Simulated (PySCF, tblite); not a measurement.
# H₁₂OSeSi₅: geometry, infrared bands and NMR shifts

Wanted: the infrared bands and NMR shifts of H₁₂OSeSi₅ (`[SiH3]O[SiH2][SiH2][SiH2][Se][SiH3]`), by calculation.

Computed with tblite 0.8.0 and PySCF 2.14.0, with density-fitted response routines of our own, on a single molecule in the gas phase. Atoms count from 0, in the outputs and in this text.

### 1 The starting structure

19 atoms, charge 0, multiplicity 1; geometry from: force field or distance geometry start.

Bonds of the start (Å): Si0–O1 1.70, O1–Si2 1.73, Si2–Si3 2.21, Si3–Si4 2.23, Si4–Se5 2.29, Se5–Si6 2.29, Si0–H7 1.48, Si0–H8 1.47, Si0–H9 1.47, Si2–H10 1.48, Si2–H11 1.48, Si3–H12 1.49, Si3–H13 1.47, Si4–H14 1.47, Si4–H15 1.47, Si6–H16 1.47, Si6–H17 1.47, Si6–H18 1.48.

### 2 Optimising the geometry with GFN2-xTB

The job: settings as JSON, then the geometry in Å.

```
{"job": {"kind": "relax", "xc": "GFN2-xTB", "basis": "xTB"}, "charge": 0, "multiplicity": 1}
Si    -2.626500     1.203300    -1.487200
O     -1.211000     0.917000    -0.586800
Si    -1.634700    -0.228400     0.640000
Si     0.193500    -0.821400     1.736900
Si     1.578600    -1.882500     0.349400
Se     1.673200    -0.794000    -1.667400
Si     2.665600     1.031900    -0.713500
H     -3.686000     1.753900    -0.613400
H     -3.089600    -0.038900    -2.127900
H     -2.344100     2.191300    -2.531400
H     -2.235600    -1.432100     0.028900
H     -2.597200     0.382200     1.582300
H     -0.165200    -1.726600     2.863400
H      0.856500     0.372300     2.275100
H      2.918100    -1.953000     0.940100
H      1.067200    -3.239300     0.125000
H      3.091400     1.963200    -1.761800
H      3.835300     0.600300     0.071600
H      1.700700     1.710000     0.175200
```

On the command line:

```
OMP_NUM_THREADS=1 python probes_run.py task.json out
```

The driver reads the jobs from task.json and runs them one after another.

The program printed:

```text
step      E/eV     max force
  0    -601.99991    2.839
  1    -602.18247    1.965
  2    -602.31778    1.225
  3    -602.37023    0.993
  4    -602.48919    0.597
  5    -602.52429    0.605
  6    -602.59430    0.465
  7    -602.62069    0.377
  8    -602.65598    0.476
  9    -602.68048    0.485
 10    -602.71605    0.454
 11    -602.74804    0.375
 12    -602.76799    0.327
 13    -602.77882    0.263
 14    -602.79113    0.285
 15    -602.80374    0.301
 16    -602.81685    0.366
 17    -602.83036    0.323
 18    -602.84399    0.243
 19    -602.85845    0.300
 20    -602.87190    0.259
 21    -602.88227    0.322
 22    -602.89241    0.358
 23    -602.90409    0.314
 24    -602.91717    0.299
 25    -602.93016    0.258
 26    -602.94010    0.286
 27    -602.94674    0.261
 28    -602.95230    0.261
 29    -602.95728    0.180
 30    -602.96107    0.201
 31    -602.96455    0.214
 32    -602.96956    0.191
 33    -602.97408    0.173
 34    -602.98079    0.184
 35    -602.98468    0.132
 36    -602.98651    0.099
 37    -602.98839    0.180
 38    -602.99086    0.121
 39    -602.99575    0.131
 40    -602.99854    0.126
 41    -603.00086    0.126
 42    -603.00302    0.106
 43    -603.00558    0.115
 44    -603.00880    0.156
 45    -603.01133    0.125
 46    -603.01252    0.062
 47    -603.01316    0.054
 48    -603.01376    0.077
 49    -603.01467    0.110
 50    -603.01596    0.121
 51    -603.01732    0.093
 52    -603.01831    0.055
 53    -603.01891    0.051
 54    -603.01935    0.052
 55    -603.01978    0.048
 56    -603.02024    0.059
 57    -603.02079    0.065
 58    -603.02144    0.079
 59    -603.02201    0.066
 60    -603.02237    0.045
 61    -603.02259    0.036
 62    -603.02287    0.040
 63    -603.02336    0.057
 64    -603.02419    0.073
 65    -603.02544    0.104
 66    -603.02701    0.127
 67    -603.02871    0.116
 68    -603.03034    0.090
 69    -603.03170    0.084
 70    -603.03290    0.082
 71    -603.03436    0.091
 72    -603.03633    0.102
 73    -603.03853    0.135
 74    -603.04018    0.098
 75    -603.04101    0.050
 76    -603.04142    0.040
 77    -603.04185    0.053
 78    -603.04236    0.068
 79    -603.04297    0.050
 80    -603.04349    0.141
 81    -603.04409    0.043
 82    -603.04454    0.040
 83    -603.04486    0.026
 84    -603.04498    0.029
 85    -603.04518    0.028
 86    -603.04538    0.038
 87    -603.04570    0.057
 88    -603.04602    0.058
 89    -603.04629    0.038
 90    -603.04644    0.029
 91    -603.04655    0.030
 92    -603.04671    0.037
 93    -603.04699    0.057
 94    -603.04737    0.061
 95    -603.04769    0.041
 96    -603.04785    0.026
 97    -603.04795    0.027
 98    -603.04808    0.034
 99    -603.04835    0.048
100    -603.04887    0.073
101    -603.04963    0.084
102    -603.05028    0.061
103    -603.05063    0.031
104    -603.05081    0.032
105    -603.05101    0.040
106    -603.05142    0.056
107    -603.05211    0.069
108    -603.05278    0.048
109    -603.05312    0.029
110    -603.05325    0.027
111    -603.05335    0.033
112    -603.05353    0.043
113    -603.05381    0.044
114    -603.05409    0.038
115    -603.05426    0.025
116    -603.05434    0.018
117    -603.05440    0.017
118    -603.05449    0.023
119    -603.05464    0.029
120    -603.05484    0.029
121    -603.05505    0.032
122    -603.05524    0.029
123    -603.05543    0.041
124    -603.05564    0.045
125    -603.05589    0.045
126    -603.05616    0.040
127    -603.05643    0.051
128    -603.05675    0.064
129    -603.05714    0.070
130    -603.05753    0.064
131    -603.05780    0.038
132    -603.05797    0.028
133    -603.05812    0.030
134    -603.05831    0.043
135    -603.05860    0.060
136    -603.05894    0.059
137    -603.05929    0.046
138    -603.05962    0.052
139    -603.05992    0.053
140    -603.06020    0.062
141    -603.06048    0.063
142    -603.06077    0.047
143    -603.06107    0.054
144    -603.06138    0.053
145    -603.06170    0.056
146    -603.06209    0.078
147    -603.06257    0.101
148    -603.06316    0.104
149    -603.06369    0.079
150    -603.06406    0.050
151    -603.06436    0.050
152    -603.06464    0.045
153    -603.06500    0.042
154    -603.06532    0.045
155    -603.06561    0.041
156    -603.06574    0.022
157    -603.06581    0.021
158    -603.06587    0.020
159    -603.06595    0.027
160    -603.06606    0.030
161    -603.06621    0.026
162    -603.06637    0.027
163    -603.06650    0.022
164    -603.06659    0.022
165    -603.06669    0.025
166    -603.06681    0.036
167    -603.06697    0.035
168    -603.06713    0.027
169    -603.06727    0.039
170    -603.06741    0.035
171    -603.06758    0.034
172    -603.06783    0.032
173    -603.06799    0.030
174    -603.06814    0.036
175    -603.06824    0.034
176    -603.06834    0.029
177    -603.06847    0.027
178    -603.06862    0.028
179    -603.06873    0.023
180    -603.06879    0.021
181    -603.06883    0.015
182    -603.06886    0.012
183    -603.06891    0.013
184    -603.06894    0.013
185    -603.06896    0.011
186    -603.06898    0.007
```

Hardware: 1 thread of Arm Neoverse N1, shared host.

Step by step: (not every step is listed)

```
step  energy from step 0 (eV)  largest force (eV/Å)
   0                   0.0000                2.8385
   1                  -0.1826                1.9648
   2                  -0.3179                1.2253
   3                  -0.3703                0.9931
   4                  -0.4893                0.5971
   5                  -0.5244                0.6048
   6                  -0.5944                0.4653
   7                  -0.6208                0.3771
   8                  -0.6561                0.4756
  25                  -0.9303                0.2577
  42                  -1.0031                0.1056
  59                  -1.0221                0.0659
  76                  -1.0415                0.0405
  93                  -1.0471                0.0574
 110                  -1.0533                0.0269
 127                  -1.0565                0.0514
 144                  -1.0615                0.0525
 161                  -1.0663                0.0265
 178                  -1.0687                0.0279
 181                  -1.0689                0.0153
 182                  -1.0689                0.0123
 183                  -1.0690                0.0131
 184                  -1.0690                0.0128
 185                  -1.0690                0.0108
 186                  -1.0691                0.0068
```

Distances of close pairs at the start and the end, largest changes first:

```
   bond  before (Å)  after (Å)  change (Å)
 O1–Si2       1.731      1.622      -0.109
Si3–Si4       2.229      2.335      +0.106
Si2–Si3       2.213      2.315      +0.102
 Si0–O1       1.702      1.623      -0.079
Si4–Se5       2.294      2.322      +0.028
Se5–Si6       2.287      2.264      -0.023
 Si0–H7       1.480      1.462      -0.018
Si6–H18       1.477      1.460      -0.017
```

The next job starts from the end point, and lists it.

### 3 Infrared spectrum with GFN2-xTB

The job: settings as JSON, then the geometry in Å.

```
{"job": {"kind": "ir", "xc": "GFN2-xTB", "basis": "xTB"}, "charge": 0, "multiplicity": 1}
Si    -2.003016     1.216961    -1.650975
O     -1.675578     0.542877    -0.211074
Si    -1.978953    -0.347103     1.111072
Si     0.107644    -0.992261     1.877114
Si     1.577948    -1.968904     0.348759
Se     1.660184    -0.791299    -1.650835
Si     2.206318     1.283763    -0.930061
H     -3.196364     2.045529    -1.488078
H     -2.228771     0.130919    -2.597405
H     -0.811997     2.012254    -1.933681
H     -2.845374    -1.462870     0.711179
H     -2.761646     0.521762     1.998459
H     -0.043328    -1.978247     2.961320
H      0.835120     0.112836     2.535091
H      2.987602    -2.073511     0.749642
H      1.203267    -3.294350    -0.149387
H      2.217692     2.107329    -2.128686
H      3.524731     1.223463    -0.302693
H      1.214718     1.720102     0.048579
```

The program printed:

```text
mode    cm-1     km/mol
  1     -20.1      0.50
  2      10.8      0.31
  3      41.1      0.07
  4      44.2      2.45
  5      61.8      0.48
  6      72.7      1.04
  7      80.1      0.80
  8      90.8      0.47
  9     102.3      4.20
 10     129.2      0.08
 11     171.7      4.19
 12     300.5     52.45
 13     327.3     13.51
 14     353.6     13.91
 15     374.0     26.13
 16     390.5      6.96
 17     433.6      5.87
 18     484.1     36.40
 19     516.6     20.01
 20     530.7     16.62
 21     549.5      0.46
 22     569.7    216.64
 23     578.7    182.93
 24     586.0    289.12
 25     587.3     20.72
 26     619.7    188.93
 27     630.0     66.62
 28     662.2    126.38
 29     729.3    550.27
 30     749.6    258.16
 31     757.8    336.55
 32     766.0    285.96
 33     782.7     82.55
 34     789.2    275.73
 35     793.2    280.79
 36     801.4    341.32
 37     820.6    437.51
 38     837.1     41.87
 39    1078.5    462.28
 40    2117.5    143.35
 41    2160.0    352.67
 42    2176.8    306.74
 43    2188.8    217.64
 44    2205.6    224.12
 45    2237.2    216.38
 46    2262.1    631.69
 47    2271.6    276.87
 48    2280.3     97.79
 49    2284.2    190.39
 50    2301.2    184.20
 51    2336.0    230.44
```

Which atoms move in the most intense modes:

```
cm⁻¹  km/mol                                atoms
 729   550.3         H11 36 %, H10 32 %, Si2 14 %
 758   336.6                   H16 46 %, H17 26 %
 801   341.3                   H10 29 %, H11 29 %
 821   437.5  H9 21 %, H7 18 %, H8 17 %, H13 13 %
1078   462.3                              O1 78 %
2160   352.7                             H12 95 %
2177   306.7                   H10 48 %, H11 43 %
2262   631.7                              H7 80 %
```

### 4 NMR shieldings: PBE0/pcSseg-1

Same as in step 3 but for these lines:

```diff
@@ -1,2 +1,2 @@
-{"job": {"kind": "ir", "xc": "GFN2-xTB", "basis": "xTB"}, "charge": 0, "multiplicity": 1}
+{"job": {"kind": "nmr", "xc": "PBE0", "basis": "pcSseg-1"}, "charge": 0, "multiplicity": 1}
 Si    -2.003016     1.216961    -1.650975
```

With the program's defaults for keys left out, this is: GIAO PBE0/pcSseg-1 NMR shielding, non-relativistic, gas phase.

The program printed:

```text
coarse grid: 74240 points
cycle   1  E = -3930.1381420120  dE = -7.299e-01  |g| = 1.007e+00  |ddm| = 4.094e+00
cycle   2  E = -3929.9203548126  dE =  2.178e-01  |g| = 1.355e+00  |ddm| = 1.973e+00
cycle   3  E = -3930.2479854728  dE = -3.276e-01  |g| = 2.703e-01  |ddm| = 1.581e+00
cycle   4  E = -3930.2598053259  dE = -1.182e-02  |g| = 3.976e-02  |ddm| = 2.221e-01
cycle   5  E = -3930.2600114318  dE = -2.061e-04  |g| = 1.240e-02  |ddm| = 5.306e-02
cycle   6  E = -3930.2600628264  dE = -5.139e-05  |g| = 4.074e-03  |ddm| = 2.212e-02
cycle   7  E = -3930.2600661919  dE = -3.365e-06  |g| = 8.720e-04  |ddm| = 5.467e-03
final grid: 148376 points
cycle   8  E = -3930.2600914509  dE = -2.790e-08  |g| = 1.095e-03  |ddm| = 3.391e-03
cycle   9  E = -3930.2600913479  dE =  1.030e-07  |g| = 1.387e-03  |ddm| = 3.073e-03
cycle  10  E = -3930.2600916699  dE = -3.220e-07  |g| = 7.752e-05  |ddm| = 1.646e-03
cycle  11  E = -3930.2600916714  dE = -1.488e-09  |g| = 2.097e-05  |ddm| = 1.001e-04
cycle  12  E = -3930.2600916715  dE = -6.457e-11  |g| = 4.716e-06  |ddm| = 1.917e-05
converged SCF energy = -3930.2600916715

GIAO shielding tensors (ppm)
atom      isotropic    diamagn.    paramagn.     s11        s22        s33       span
  0 Si     389.143     880.548    -491.405    354.569    357.417    455.443    100.874
  1 O      346.000     400.550     -54.550    253.396    384.391    400.213    146.817
  2 Si     375.271     879.703    -504.431    307.889    357.440    460.485    152.595
  3 Si     485.337     881.949    -396.612    464.956    485.078    505.977     41.021
  4 Si     404.597     879.990    -475.393    357.831    404.023    451.936     94.105
  5 Se    2427.248    3005.930    -578.683   2302.014   2415.613   2564.116    262.103
  6 Si     411.293     880.940    -469.647    373.510    405.734    454.634     81.124
  7 H       26.696      28.446      -1.750     22.957     24.724     32.408      9.451
  8 H       26.628      29.990      -3.361     23.464     25.213     31.208      7.744
  9 H       26.783      31.621      -4.838     22.322     27.961     30.066      7.744
 10 H       25.978      28.839      -2.860     22.492     24.599     30.845      8.353
 11 H       25.880      28.191      -2.311     21.810     24.523     31.306      9.496
 12 H       28.673      29.215      -0.542     24.695     25.870     35.454     10.759
 13 H       27.878      30.512      -2.633     24.489     26.278     32.868      8.379
 14 H       26.411      28.819      -2.408     21.052     24.846     33.334     12.282
 15 H       26.639      29.293      -2.653     22.215     24.839     32.865     10.650
 16 H       27.074      29.888      -2.814     23.341     24.068     33.812     10.470
 17 H       26.953      29.551      -2.598     22.676     24.271     33.913     11.237
 18 H       26.934      32.123      -5.189     22.746     26.608     31.448      8.702
```

Wall time 1.9 min (1 thread of Arm Neoverse N1, shared host); peak memory 1.1 GiB.

The references, computed at this level on geometries of the same kind, shield at (ppm): ¹H TMS 31.72, ²⁹Si TMS 349.2, ¹⁷O H2O 336.1, ⁷⁷Se Me2Se 1758. Their shielding less the atom's gives the shift. The references are single molecules in the gas phase, so shifts against H2O, NH3, PH3, H3PO4 or CFCl3 are not on the usual liquid scales and can be off by tens of ppm. Atoms listed in one row are averaged.

```
        atoms                             environment  σ (ppm)  δ (ppm)
     H10, H11   hydrogen on a silicon bonded to O, Si    25.93     5.79
     H14, H15  hydrogen on a silicon bonded to Se, Si    26.53     5.19
   H7, H8, H9       hydrogen on a silicon bonded to O    26.70     5.01
H16, H17, H18      hydrogen on a silicon bonded to Se    26.99     4.73
     H12, H13    hydrogen on a silicon bonded to 2 Si    28.28     3.44
          Si2            silicon bonded to O, Si, 2 H    375.3    -26.1
          Si0                silicon bonded to O, 3 H    389.1    -40.0
          Si4           silicon bonded to Se, Si, 2 H    404.6    -55.4
          Si6               silicon bonded to Se, 3 H    411.3    -62.1
          Si3             silicon bonded to 2 Si, 2 H    485.3   -136.2
           O1                   oxygen bonded to 2 Si    346.0     -9.9
          Se5                 selenium bonded to 2 Si     2427     -669
```

The run also stored atomic charges by several schemes (e):

```
atoms  Mulliken    IAO  Hirshfeld  ESP fit
  Si0      0.75   0.89       0.38     0.64
   O1     -0.73  -0.90      -0.30    -0.42
  Si2      0.69   0.77       0.33     0.44
  Si3     -0.12   0.10       0.14     0.03
  Si4      0.37   0.35       0.21     0.27
  Se5     -0.60  -0.34      -0.13    -0.30
  Si6      0.47   0.48       0.27     0.26
```

Mayer bond orders: Si0–O1 0.90, O1–Si2 0.92, Si2–Si3 0.87, Si3–Si4 0.87, Si4–Se5 0.90, Se5–Si6 0.94.

### 5 What came out

```
                                                              quantity                                   value
                             strongest single infrared mode (GFN2-xTB)                   2262 cm⁻¹, 632 km/mol
                                          zero-point energy (GFN2-xTB)                           64.4 kcal/mol
¹H shifts against TMS (PBE0/pcSseg-1, means over atoms taken as alike)        5.79, 5.19, 5.01, 4.73, 3.44 ppm
                               ²⁹Si shifts against TMS (PBE0/pcSseg-1)  -26.1, -40.0, -55.4, -62.1, -136.2 ppm
                                ¹⁷O shifts against H2O (PBE0/pcSseg-1)                                -9.9 ppm
                             ⁷⁷Se shifts against Me2Se (PBE0/pcSseg-1)                                -669 ppm
```

In words: Over 186 steps the energy fell by 1.069 eV; of the close pairs, O1–Si2 changed most, 1.731 to 1.622 Å. The lowest mode is imaginary (20i cm⁻¹), so the xTB geometry is not a minimum. The strongest single mode, at 2262 cm⁻¹, moves mainly H7. GFN2-xTB is a fitted tight-binding method: band positions and strengths are rough. Its intensities can rank the bands wrongly. At PBE0/pcSseg-1: The widest tensor belongs to Se5: span 262 ppm, with a paramagnetic part of -579 ppm. Spin-orbit coupling is left out, which matters for shieldings and couplings at and beside the heavy atoms.
